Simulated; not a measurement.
# ScTeBr: from a guess to a relaxed structure, part 2 of 3

The task: take a trial cell of ScTeBr to zero force and stress.

DFT PBE, scalar-relativistic, plane waves, PAW. The steps go on from the part before.

### 3 A loose first relaxation

input.yaml reads:

```yaml
crystal:
  lattice:
    - [4.30799108, 0.0, 0.0]
    - [0.0, 4.30799108, 0.0]
    - [0.0, 0.0, 5.13223386]
  atoms:
    - { symbol: Sc, position: [0.5, 0.5, 0.70232515] }
    - { symbol: Te, position: [0.0, 0.0, 0.72548177] }
    - { symbol: Br, position: [0.5, 0.5, 0.2778952] }
basis:
  ecutwfc: 420
kpoints:
  mp_grid: { grid: [4, 4, 4] }
hamiltonian:
  xc: pbe
scf:
  occupations: { method: gaussian, width: 0.1 }
  lower_state_search: "off"
output:
  forces: true
  stress: true
  eigenvalues: true
relax:
  adjacent_minimum: "off"
  f_tol: 0.04
  max_steps: 70
  cell: { stress_tol: 0.4 }
```

Started as:

```console
$ dft run input.yaml --threads 1 --pin off --max-ram 2048MiB --backend cpu --events-out ev --progress --plain --runs-dir out
```

What it wrote:

```text
Warning: RAYON_NUM_THREADS=1 ignored (pool sized by the plan → 1); use --threads N
Engine: dft, aarch64-unknown-linux-gnu
Pseudopotentials: kind: paw
Pseudopotential: Sc, paw, valence charge 11, recommended cutoff 420 eV (normal), Sc.paw
Pseudopotential: Te, paw, valence charge 16, recommended cutoff 420 eV (normal), Te.paw
Pseudopotential: Br, paw, valence charge 7, recommended cutoff 420 eV (normal), Br.paw
Functional definition: PBE
  parameter kappa = 0.804
  parameter beta = 0.06672455060314922
  exchange = pbe_x(kappa = kappa, mu = beta*pi^2/3)
  correlation = pbe_c(beta = beta)
Crystal: 3 atoms, lattice volume = 95.248 Å³
Basis set: ecut = 420 eV, 1881 PW (Γ), exchange–correlation on 60×60×72 points (8 copies of the dense FFT grid, shifted against one another)
Bands: 21, of which v1, the nominal top of the filled ones, is band 17 counted from 1 (16 counted from 0)
Symmetry: 8 space group operations
Space group: P4mm (ITA 99), of the structure as read, at distance tolerance 4.6e-5 Å
k-points: 18 of 64 (time reversal used)
Non-local potential: Sc, projectors of the file, l = 0: 3, l = 1: 2, l = 2: 3, l = 3: 1
Non-local potential: Te, projectors of the file, l = 0: 2, l = 1: 2, l = 2: 2, l = 3: 2
Non-local potential: Br, projectors of the file, l = 0: 2, l = 1: 2, l = 2: 2
PAW form: soft (Blöchl's): semilocal exchange-correlation on the pseudo side does not see the compensation charge
PAW one-centre angular grid: Sc, 590 points (default); XC on 64 Gauss nodes
PAW one-centre angular grid: Te, 590 points (default); XC on 64 Gauss nodes
PAW one-centre angular grid: Br, 110 points (default); XC on 64 Gauss nodes
Initial density: superposition of atomic densities (neutral atoms: chi_scale 0, normalization atom), corrected by the library's trained network
Initial wavefunctions: pseudopotential atomic-orbital guess
Functional: x = pbe(κ = 0.804, μ = 0.2195149727645171), c = pbe(β = 0.06672455060314922)
SCF iter   1: F=—  HF=-11901.937774 eV  |F-HF|=—  |Δ(HF+E_count)|=         —  Δρ=2.70e-3  dr2=1.73e-2  ethr=1.77e-3  ⟨swp⟩=5.9  Hψ=1826  notcnv=0
preconditioner: auto → Resta (q_TF=auto, 2.298 Å⁻¹)  ε∞=5.4  [insulator: Δε(μ)=0.361 eV  Ē_g=7.224 eV  σ=0.100 eV  W_gap=0.99  n_scr=18 (ndim 8)  ℏωp=15.2 eV  f_vac=0.063  D(μ)=0.02/eV (n_scr^D=0)  ε∞_Penn≈5.4]
SCF iter   2: F=—  HF=-11901.934510 eV  |F-HF|=—  |Δ(HF+E_count)|=   3.26e-3  Δρ=1.29e-3  dr2=2.27e-3  ethr=5.09e-5  ⟨swp⟩=2.6  Hψ=664  notcnv=0
SCF iter   3: F=—  HF=-11901.934145 eV  |F-HF|=—  |Δ(HF+E_count)|=   3.65e-4  Δρ=5.80e-4  dr2=8.81e-4  ethr=6.67e-6  ⟨swp⟩=2.2  Hψ=536  notcnv=0
SCF iter   4: F=—  HF=-11901.934010 eV  |F-HF|=—  |Δ(HF+E_count)|=   1.36e-4  Δρ=1.67e-4  dr2=6.36e-5  ethr=2.59e-6  ⟨swp⟩=2.0  Hψ=504  notcnv=0
SCF iter   5: F=—  HF=-11901.933972 eV  |F-HF|=—  |Δ(HF+E_count)|=   3.78e-5  Δρ=6.84e-5  dr2=5.88e-6  ethr=1.87e-7  ⟨swp⟩=2.2  Hψ=531  notcnv=0
SCF iter   6: F=—  HF=-11901.933975 eV  |F-HF|=—  |Δ(HF+E_count)|=   3.50e-6  Δρ=2.37e-5  dr2=5.79e-7  ethr=1.73e-8  ⟨swp⟩=2.0  Hψ=666  notcnv=0
SCF iter   7: F=-11901.933977 eV  HF=-11901.933977 eV  |F-HF|=8.30e-8  |Δ(HF+E_count)|=   1.38e-6  Δρ=5.61e-6  dr2=3.67e-8  ethr=2.94e-10  ⟨swp⟩=6.4  Hψ=1741  notcnv=0
SCF 1 converged in 7 iterations: F = -11901.933977 eV  dr2 = 3.67e-8
relax step   1: F+E_penalty+E_count = -11901.93397674 eV  Δ(F+E_penalty+E_count) = +0.000e0 eV  max|allowed force component| = 4.869e0 eV/Å  Δτ_max = 0.0000 Å  P = +3.878 GPa  Ω = 95.248 Å³  (7 SCF iters, dr2 threshold 1.00e-7 eV, accepted)
Crystal: 3 atoms, lattice volume = 91.815 Å³
Basis set: ecut = 420 eV, 1769 PW (Γ), exchange–correlation on 60×60×72 points (8 copies of the dense FFT grid, shifted against one another)
Initial density: handed on by an earlier stage of this run
Initial wavefunctions: those handed on with the density
iter 1 solved again at ethr=2.67e-4 eV; its pass at ethr=3.10e-3 eV (dr2=9.08e-2 eV) is discarded
SCF iter   1: F=—  HF=-11902.716655 eV  |F-HF|=—  |Δ(HF+E_count)|=         —  Δρ=9.01e-3  dr2=9.27e-2  ethr=2.67e-4  ⟨swp⟩=1.1  Hψ=2464  notcnv=0
preconditioner: auto → Kerker (q_TF=auto, 2.312 Å⁻¹)  [metal: Δε(μ)=0.081 eV  Ē_g=7.080 eV  σ=0.100 eV  W_gap=0.43  n_scr=18 (ndim 8)  ℏωp=15.5 eV  f_vac=0.038  D(μ)=0.70/eV (n_scr^D=0)]
SCF iter   2: F=—  HF=-11902.699260 eV  |F-HF|=—  |Δ(HF+E_count)|=   1.74e-2  Δρ=4.94e-3  dr2=2.85e-2  ethr=2.67e-4  ⟨swp⟩=2.0  Hψ=486  notcnv=0
preconditioner: auto → LDOS  [metal: Δε(μ)=0.036 eV  Ē_g=6.989 eV  σ=0.100 eV  W_gap=0.20  n_scr=18 (ndim 8)  ℏωp=15.5 eV  f_vac=0.039  D(μ)=0.85/eV (n_scr^D=2)  β→1.0]
SCF iter   3: F=—  HF=-11902.694885 eV  |F-HF|=—  |Δ(HF+E_count)|=   4.38e-3  Δρ=2.06e-3  dr2=6.04e-3  ethr=8.37e-5  ⟨swp⟩=2.0  Hψ=624  notcnv=0
SCF iter   4: F=—  HF=-11902.693559 eV  |F-HF|=—  |Δ(HF+E_count)|=   1.33e-3  Δρ=5.44e-4  dr2=6.25e-4  ethr=1.78e-5  ⟨swp⟩=2.0  Hψ=578  notcnv=0
SCF iter   5: F=—  HF=-11902.693389 eV  |F-HF|=—  |Δ(HF+E_count)|=   1.70e-4  Δρ=1.68e-4  dr2=4.22e-5  ethr=1.84e-6  ⟨swp⟩=2.0  Hψ=546  notcnv=0
SCF iter   6: F=—  HF=-11902.693360 eV  |F-HF|=—  |Δ(HF+E_count)|=   2.96e-5  Δρ=3.85e-5  dr2=1.46e-6  ethr=1.24e-7  ⟨swp⟩=2.4  Hψ=576  notcnv=0
SCF iter   7: F=-11902.693360 eV  HF=-11902.693360 eV  |F-HF|=4.58e-8  |Δ(HF+E_count)|=   1.29e-8  Δρ=1.06e-5  dr2=6.49e-8  ethr=8.82e-10  ⟨swp⟩=6.6  Hψ=1742  notcnv=0
SCF 2 converged in 7 iterations: F = -11902.693360 eV  dr2 = 6.49e-8
relax step   2: F+E_penalty+E_count = -11902.69335964 eV  Δ(F+E_penalty+E_count) = -7.594e-1 eV  max|allowed force component| = 7.950e-1 eV/Å  Δτ_max = 0.1951 Å  P = +0.482 GPa  Ω = 91.815 Å³  energy of the carried Pulay correction = +3.919e-4 eV  (7 SCF iters, dr2 threshold 3.00e-7 eV, accepted)
Crystal: 3 atoms, lattice volume = 89.595 Å³
iter 1 solved again at ethr=6.78e-5 eV; its pass at ethr=3.10e-3 eV (dr2=2.30e-2 eV) is discarded
SCF iter   1: F=—  HF=-11902.755160 eV  |F-HF|=—  |Δ(HF+E_count)|=         —  Δρ=3.55e-3  dr2=2.40e-2  ethr=6.78e-5  ⟨swp⟩=1.8  Hψ=2385  notcnv=0
preconditioner: auto → LDOS  [metal: Δε(μ)=0.024 eV  Ē_g=6.928 eV  σ=0.100 eV  W_gap=0.13  n_scr=18 (ndim 8)  ℏωp=15.7 eV  f_vac=0.036  D(μ)=0.85/eV (n_scr^D=2)  β→1.0]
SCF iter   2: F=—  HF=-11902.752850 eV  |F-HF|=—  |Δ(HF+E_count)|=   2.31e-3  Δρ=2.91e-3  dr2=1.66e-2  ethr=6.78e-5  ⟨swp⟩=2.0  Hψ=583  notcnv=0
SCF iter   3: F=—  HF=-11902.749719 eV  |F-HF|=—  |Δ(HF+E_count)|=   3.13e-3  Δρ=5.57e-4  dr2=5.65e-4  ethr=4.88e-5  ⟨swp⟩=2.1  Hψ=502  notcnv=0
SCF iter   4: F=—  HF=-11902.749647 eV  |F-HF|=—  |Δ(HF+E_count)|=   7.24e-5  Δρ=1.05e-4  dr2=1.13e-5  ethr=1.66e-6  ⟨swp⟩=2.1  Hψ=468  notcnv=0
SCF iter   5: F=—  HF=-11902.749651 eV  |F-HF|=—  |Δ(HF+E_count)|=   4.19e-6  Δρ=4.77e-5  dr2=3.93e-6  ethr=3.32e-8  ⟨swp⟩=2.3  Hψ=578  notcnv=0
SCF iter   6: F=-11902.749650 eV  HF=-11902.749650 eV  |F-HF|=9.90e-9  |Δ(HF+E_count)|=   4.38e-7  Δρ=1.19e-5  dr2=1.24e-7  ethr=8.82e-10  ⟨swp⟩=4.8  Hψ=1852  notcnv=0
SCF 3 converged in 6 iterations: F = -11902.749650 eV  dr2 = 1.24e-7
relax step   3: F+E_penalty+E_count = -11902.74965039 eV  Δ(F+E_penalty+E_count) = -5.629e-2 eV  max|allowed force component| = 3.652e-1 eV/Å  Δτ_max = 0.0134 Å  P = +1.152 GPa  Ω = 89.595 Å³  energy of the carried Pulay correction = +6.531e-4 eV  (6 SCF iters, dr2 threshold 3.00e-7 eV, accepted)
Crystal: 3 atoms, lattice volume = 91.600 Å³
Basis set: ecut = 420 eV, 1801 PW (Γ), exchange–correlation on 60×60×72 points (8 copies of the dense FFT grid, shifted against one another)
iter 1 solved again at ethr=4.32e-4 eV; its pass at ethr=3.10e-3 eV (dr2=1.47e-1 eV) is discarded
SCF iter   1: F=—  HF=-11902.811384 eV  |F-HF|=—  |Δ(HF+E_count)|=         —  Δρ=8.60e-3  dr2=1.49e-1  ethr=4.32e-4  ⟨swp⟩=1.0  Hψ=2306  notcnv=0
preconditioner: auto → LDOS  [metal: Δε(μ)=0.089 eV  Ē_g=6.923 eV  σ=0.100 eV  W_gap=0.47  n_scr=18 (ndim 8)  ℏωp=15.5 eV  f_vac=0.044  D(μ)=0.70/eV (n_scr^D=2)  β→1.0]
SCF iter   2: F=—  HF=-11902.846144 eV  |F-HF|=—  |Δ(HF+E_count)|=   3.48e-2  Δρ=1.01e-2  dr2=2.56e-1  ethr=4.32e-4  ⟨swp⟩=3.1  Hψ=800  notcnv=0
SCF iter   3: F=—  HF=-11902.772303 eV  |F-HF|=—  |Δ(HF+E_count)|=   7.38e-2  Δρ=2.09e-3  dr2=9.95e-3  ethr=4.32e-4  ⟨swp⟩=2.0  Hψ=615  notcnv=0
SCF iter   4: F=—  HF=-11902.769366 eV  |F-HF|=—  |Δ(HF+E_count)|=   2.94e-3  Δρ=2.78e-4  dr2=8.09e-5  ethr=2.93e-5  ⟨swp⟩=2.2  Hψ=542  notcnv=0
SCF iter   5: F=—  HF=-11902.769274 eV  |F-HF|=—  |Δ(HF+E_count)|=   9.17e-5  Δρ=6.95e-5  dr2=5.11e-6  ethr=2.38e-7  ⟨swp⟩=2.3  Hψ=677  notcnv=0
SCF iter   6: F=—  HF=-11902.769275 eV  |F-HF|=—  |Δ(HF+E_count)|=   8.61e-7  Δρ=1.63e-5  dr2=3.03e-7  ethr=1.50e-8  ⟨swp⟩=2.4  Hψ=662  notcnv=0
SCF iter   7: F=-11902.769275 eV  HF=-11902.769275 eV  |F-HF|=6.22e-9  |Δ(HF+E_count)|=   1.37e-7  Δρ=5.33e-6  dr2=3.44e-8  ethr=8.82e-10  ⟨swp⟩=7.0  Hψ=1717  notcnv=0
SCF 4 converged in 7 iterations: F = -11902.769275 eV  dr2 = 3.44e-8
relax step   4: F+E_penalty+E_count = -11902.76927490 eV  Δ(F+E_penalty+E_count) = -1.962e-2 eV  max|allowed force component| = 5.111e-3 eV/Å  Δτ_max = 0.1305 Å  P = -0.373 GPa  Ω = 91.600 Å³  energy of the carried Pulay correction = +4.169e-4 eV  (7 SCF iters, dr2 threshold 3.00e-7 eV, accepted)
Crystal: 3 atoms, lattice volume = 90.354 Å³
iter 1 solved again at ethr=2.62e-5 eV; its pass at ethr=3.10e-3 eV (dr2=8.90e-3 eV) is discarded
SCF iter   1: F=—  HF=-11902.772303 eV  |F-HF|=—  |Δ(HF+E_count)|=         —  Δρ=2.02e-3  dr2=9.33e-3  ethr=2.62e-5  ⟨swp⟩=1.7  Hψ=2184  notcnv=0
preconditioner: auto → LDOS  [metal: Δε(μ)=0.025 eV  Ē_g=6.855 eV  σ=0.100 eV  W_gap=0.14  n_scr=18 (ndim 8)  ℏωp=15.6 eV  f_vac=0.039  D(μ)=0.92/eV (n_scr^D=2)  β→1.0]
SCF iter   2: F=—  HF=-11902.772655 eV  |F-HF|=—  |Δ(HF+E_count)|=   3.51e-4  Δρ=2.18e-3  dr2=1.03e-2  ethr=2.62e-5  ⟨swp⟩=2.0  Hψ=634  notcnv=0
SCF iter   3: F=—  HF=-11902.770051 eV  |F-HF|=—  |Δ(HF+E_count)|=   2.60e-3  Δρ=2.56e-4  dr2=7.42e-5  ethr=2.62e-5  ⟨swp⟩=2.0  Hψ=531  notcnv=0
SCF iter   4: F=—  HF=-11902.769979 eV  |F-HF|=—  |Δ(HF+E_count)|=   7.26e-5  Δρ=7.62e-5  dr2=8.54e-6  ethr=2.18e-7  ⟨swp⟩=2.7  Hψ=675  notcnv=0
SCF iter   5: F=—  HF=-11902.769977 eV  |F-HF|=—  |Δ(HF+E_count)|=   1.74e-6  Δρ=2.02e-5  dr2=3.38e-7  ethr=2.51e-8  ⟨swp⟩=2.0  Hψ=669  notcnv=0
SCF iter   6: F=-11902.769977 eV  HF=-11902.769977 eV  |F-HF|=8.58e-9  |Δ(HF+E_count)|=   1.31e-7  Δρ=5.19e-6  dr2=2.21e-8  ethr=8.82e-10  ⟨swp⟩=6.8  Hψ=1701  notcnv=0
SCF 5 converged in 6 iterations: F = -11902.769977 eV  dr2 = 2.21e-8
relax step   5: F+E_penalty+E_count = -11902.76997708 eV  Δ(F+E_penalty+E_count) = -7.022e-4 eV  max|allowed force component| = 1.472e-3 eV/Å  Δτ_max = 0.0246 Å  P = +0.275 GPa  Ω = 90.354 Å³  energy of the carried Pulay correction = +5.631e-4 eV  (6 SCF iters, dr2 threshold 3.00e-7 eV, accepted)
Crystal: 3 atoms, lattice volume = 90.841 Å³
Basis set: ecut = 420 eV, 1785 PW (Γ), exchange–correlation on 60×60×72 points (8 copies of the dense FFT grid, shifted against one another)
iter 1 solved again at ethr=3.11e-6 eV; its pass at ethr=3.10e-3 eV (dr2=1.06e-3 eV) is discarded
SCF iter   1: F=—  HF=-11902.770858 eV  |F-HF|=—  |Δ(HF+E_count)|=         —  Δρ=6.21e-4  dr2=1.05e-3  ethr=3.11e-6  ⟨swp⟩=3.0  Hψ=2189  notcnv=0
preconditioner: auto → LDOS  [insulator: Δε(μ)=0.193 eV  Ē_g=6.891 eV  σ=0.100 eV  W_gap=0.56  n_scr=18 (ndim 8)  ℏωp=15.6 eV  f_vac=0.043  D(μ)=0.95/eV (n_scr^D=2)  ε∞_Penn≈6.1  β→1.0]
SCF iter   2: F=—  HF=-11902.770741 eV  |F-HF|=—  |Δ(HF+E_count)|=   1.17e-4  Δρ=5.73e-4  dr2=6.10e-4  ethr=3.09e-6  ⟨swp⟩=2.0  Hψ=524  notcnv=0
SCF iter   3: F=—  HF=-11902.770634 eV  |F-HF|=—  |Δ(HF+E_count)|=   1.07e-4  Δρ=8.46e-5  dr2=1.20e-5  ethr=1.79e-6  ⟨swp⟩=2.2  Hψ=489  notcnv=0
SCF iter   4: F=—  HF=-11902.770552 eV  |F-HF|=—  |Δ(HF+E_count)|=   8.12e-5  Δρ=1.89e-5  dr2=3.79e-7  ethr=3.53e-8  ⟨swp⟩=2.1  Hψ=689  notcnv=0
SCF iter   5: F=-11902.770552 eV  HF=-11902.770552 eV  |F-HF|=2.90e-8  |Δ(HF+E_count)|=   2.33e-8  Δρ=6.94e-6  dr2=6.08e-8  ethr=8.82e-10  ⟨swp⟩=6.2  Hψ=1702  notcnv=0
SCF 6 converged in 5 iterations: F = -11902.770552 eV  dr2 = 6.08e-8
relax step   6: F+E_penalty+E_count = -11902.77055240 eV  Δ(F+E_penalty+E_count) = -5.753e-4 eV  max|allowed force component| = 5.402e-4 eV/Å  Δτ_max = 0.0010 Å  P = +0.011 GPa  Ω = 90.841 Å³  energy of the carried Pulay correction = +5.057e-4 eV  (5 SCF iters, dr2 threshold 3.00e-7 eV, accepted)
Initial wavefunctions: pseudopotential atomic-orbital guess (no wavefunctions were taken with the density)
iter 1 solved again at ethr=3.37e-7 eV; its pass at ethr=3.10e-3 eV (dr2=1.14e-4 eV) is discarded
SCF iter   1: F=—  HF=-11902.769797 eV  |F-HF|=—  |Δ(HF+E_count)|=         —  Δρ=1.16e-4  dr2=6.36e-7  ethr=3.37e-7  ⟨swp⟩=3.8  Hψ=2844  notcnv=0
preconditioner: auto → LDOS  [insulator: Δε(μ)=0.178 eV  Ē_g=6.872 eV  σ=0.100 eV  W_gap=0.52  n_scr=18 (ndim 8)  ℏωp=15.6 eV  f_vac=0.042  D(μ)=0.96/eV (n_scr^D=2)  ε∞_Penn≈6.1  β→1.0]
SCF iter   2: F=—  HF=-11902.770107 eV  |F-HF|=—  |Δ(HF+E_count)|=   3.10e-4  Δρ=1.17e-5  dr2=1.51e-7  ethr=1.87e-9  ⟨swp⟩=2.8  Hψ=745  notcnv=0
SCF iter   3: F=—  HF=-11902.770107 eV  |F-HF|=—  |Δ(HF+E_count)|=   1.76e-8  Δρ=6.20e-6  dr2=6.49e-8  ethr=4.45e-10  ⟨swp⟩=2.1  Hψ=677  notcnv=0
SCF iter   4: F=—  HF=-11902.770107 eV  |F-HF|=—  |Δ(HF+E_count)|=   5.74e-8  Δρ=1.80e-6  dr2=2.51e-9  ethr=1.91e-10  ⟨swp⟩=2.2  Hψ=575  notcnv=0
SCF iter   5: F=-11902.770107 eV  HF=-11902.770107 eV  |F-HF|=2.47e-10  |Δ(HF+E_count)|=   3.41e-9  Δρ=4.05e-7  dr2=1.86e-10  ethr=5.65e-12  ⟨swp⟩=5.4  Hψ=1476  notcnv=0
SCF 7 converged in 5 iterations: F = -11902.770107 eV  dr2 = 1.86e-10
relax step   7: F+E_penalty+E_count = -11902.77010720 eV  Δ(F+E_penalty+E_count) = +4.452e-4 eV  max|allowed force component| = 4.825e-4 eV/Å  Δτ_max = 0.0000 Å  P = +0.009 GPa  Ω = 90.841 Å³  stress off target by 1.12e-2 GPa  SCF on the basis re-selected at this cell (its energy is not comparable with the rows above)  (5 SCF iters)
basis re-selected at this cell: Δ(F+E_penalty+E_count) = +4.452e-4 eV, ΔP = -0.003 GPa vs the last step (what re-selecting the basis moved, of the pressure what is left beyond the Pulay correction that the steps carried, after the strain that the cell walked since its last selection, with what the two solves' SCF thresholds leave and, on support functions, any second-order correction that the steps lacked; it is no measure of the basis error at this ecutwfc). This SCF's stress stands 1.12e-2 GPa from its target on what of the cell is left free (relax.cell.stress_tol is 4.00e-1 GPa) and its largest allowed force component is 4.83e-4 eV/Å (relax.f_tol is 4.00e-2 eV/Å): within both
SCF converged after 5 iterations
Free energy (F): -11902.770107 eV
Harris-Foulkes:  -11902.770107 eV  (|F-HF|=2.47e-10)
Internal energy: -11902.765315 eV  (E = F + TS)
E sigma→0 (E₀):  -11902.767711 eV
Entropy (-TS):   -0.004792 eV (-1.597 meV/atom)
Fermi energy:    6.385963 eV
--- Per-component energies (eV) ---
  E_band       = -495.802453
  E_kinetic    = 574.986572
  E_local      = -2844.074579  (includes V_loc(G=0)·N_el)
  E_nonlocal   = -158.435522
  E_hartree    = 1388.580577
  E_xc         = -493.745581
  E_vxc        = -337.704005  (∫ρ·V_xc dr)
  E_paw        = -7864.424033  (= ΣΔE_a)
  E_vpaw       = -507.735891  (= ΣTr[D̂ρ^β])
  E_aug_tail   = -0.000183  (compensation charges beyond the density's cutoff)
  E_ewald      = -2505.652567
  E_smearing   = -0.004792  (= −TS)
  E_closure    = 0.000000  (closes the sum)
  Σ components = -11902.770107   (vs F -11902.770107, Δ=0.00e0)
--- Forces (eV/Å), atoms counted from 1 ---
  atom   1  Sc     0.00000000     0.00000000     0.00019914
  atom   2  Te    -0.00000000     0.00000000    -0.00047708
  atom   3  Br     0.00000000     0.00000000     0.00029433
  max |Σ_I F_I| component: 1.64e-5 eV/Å
--- Stress (GPa, compression-positive) ---
        0.007401      -0.000000       0.000000
       -0.000000       0.007401       0.000000
        0.000000       0.000000       0.011208
  P = ⅓ Tr σ = 0.0087 GPa (0.087 kbar)
--- Band table (eV; the first three rows and the last of 18) ---
  k-point 0: bands = ["-43.9369", "-29.5444", "-29.5233", "-29.4589", "-29.4589", "-29.4488", "-22.5654", "-22.5174", "-22.5174", "-8.4425", "-4.3299", "2.3703", "4.1506", "4.1506", "6.0673", "6.0673", "6.2139", "6.3917", "7.4747", "7.7157", "7.7157"]
  k-point 1: bands = ["-43.9369", "-29.5444", "-29.5233", "-29.4589", "-29.4589", "-29.4487", "-22.5682", "-22.5174", "-22.5174", "-8.3614", "-4.3794", "2.1412", "4.1559", "4.1559", "5.4140", "5.7998", "5.7998", "6.4161", "7.4789", "8.1611", "8.1611"]
  k-point 2: bands = ["-43.9369", "-29.5444", "-29.5233", "-29.4589", "-29.4589", "-29.4487", "-22.5710", "-22.5173", "-22.5173", "-8.2765", "-4.4346", "1.9367", "4.1611", "4.1611", "4.9024", "5.6042", "5.6042", "6.4411", "7.4831", "8.5506", "8.5506"]
  k-point 17: bands = ["-43.9353", "-29.5443", "-29.5188", "-29.4595", "-29.4595", "-29.4475", "-22.5680", "-22.5344", "-22.5344", "-8.1060", "-3.6624", "1.9564", "3.2287", "3.2287", "3.4610", "3.4610", "5.6513", "8.2221", "8.2517", "8.2517", "8.4629"]
--- Relaxed structure (6 steps of the walk, 6 accepted, 1 SCFs on fresh bases) ---
  F+E_penalty+E_count = -11902.77010720 eV   max|allowed force component| = 4.825e-4 eV/Å   (the final SCF, on the basis selected at the relaxed cell)
  cell:  # Å, volume = 90.8412 Å³
    - [4.131537870696772, 0.0, 1.1990589647773213e-32]
    - [0.0, 4.131537870696772, 0.0]
    - [1.4284734821611367e-32, 0.0, 5.321809017572885]
  atoms:
    - { symbol: Sc, position: [0.49999999999999994, 0.49999999999999994, 0.7349185694809395] }
    - { symbol: Te, position: [1.8627494701343446e-33, 0.0, 0.7355847995418001] }
    - { symbol: Br, position: [0.49999999999999994, 0.49999999999999994, 0.2351987509772605] }
```

Wall time 25 s (1 thread of Arm Neoverse V2, shared host); peak memory 0.34 GiB.

Relaxation path:

| step | energy from step 1 (eV/cell) | largest force component (eV/Å) | pressure (GPa) | volume (Å³) |
| --- | --- | --- | --- | --- |
| 1 | 0.0000 | 4.8692 | 3.88 | 95.25 |
| 2 | -0.7594 | 0.7950 | 0.48 | 91.82 |
| 3 | -0.8157 | 0.3652 | 1.15 | 89.60 |
| 4 | -0.8353 | 0.0051 | -0.37 | 91.60 |
| 5 | -0.8360 | 0.0015 | 0.28 | 90.35 |
| 6 | -0.8366 | 0.0005 | 0.01 | 90.84 |
| 7 | -0.8361 | 0.0005 | 0.01 | 90.84 |

Step 1 is the start. Step 7 repeats the geometry before it on a plane-wave basis chosen anew for that cell, so its energy need not be comparable with the rows above.

|  | before | after | change |
| --- | --- | --- | --- |
| a (Å) | 4.308 | 4.132 | -4.1 % |
| b (Å) | 4.308 | 4.132 | -4.1 % |
| c (Å) | 5.132 | 5.322 | +3.7 % |
| volume (Å³/atom) | 31.75 | 30.28 | -4.6 % |
| shortest distance (Å) | 2.178 | 2.659 | +22.1 % |
| space group (0.01 Å) | P4mm | P4/mmm | changed |

The run keeps the 8 symmetry operations of the start, so it could not have lowered the symmetry.

[end of part 2 of 3]
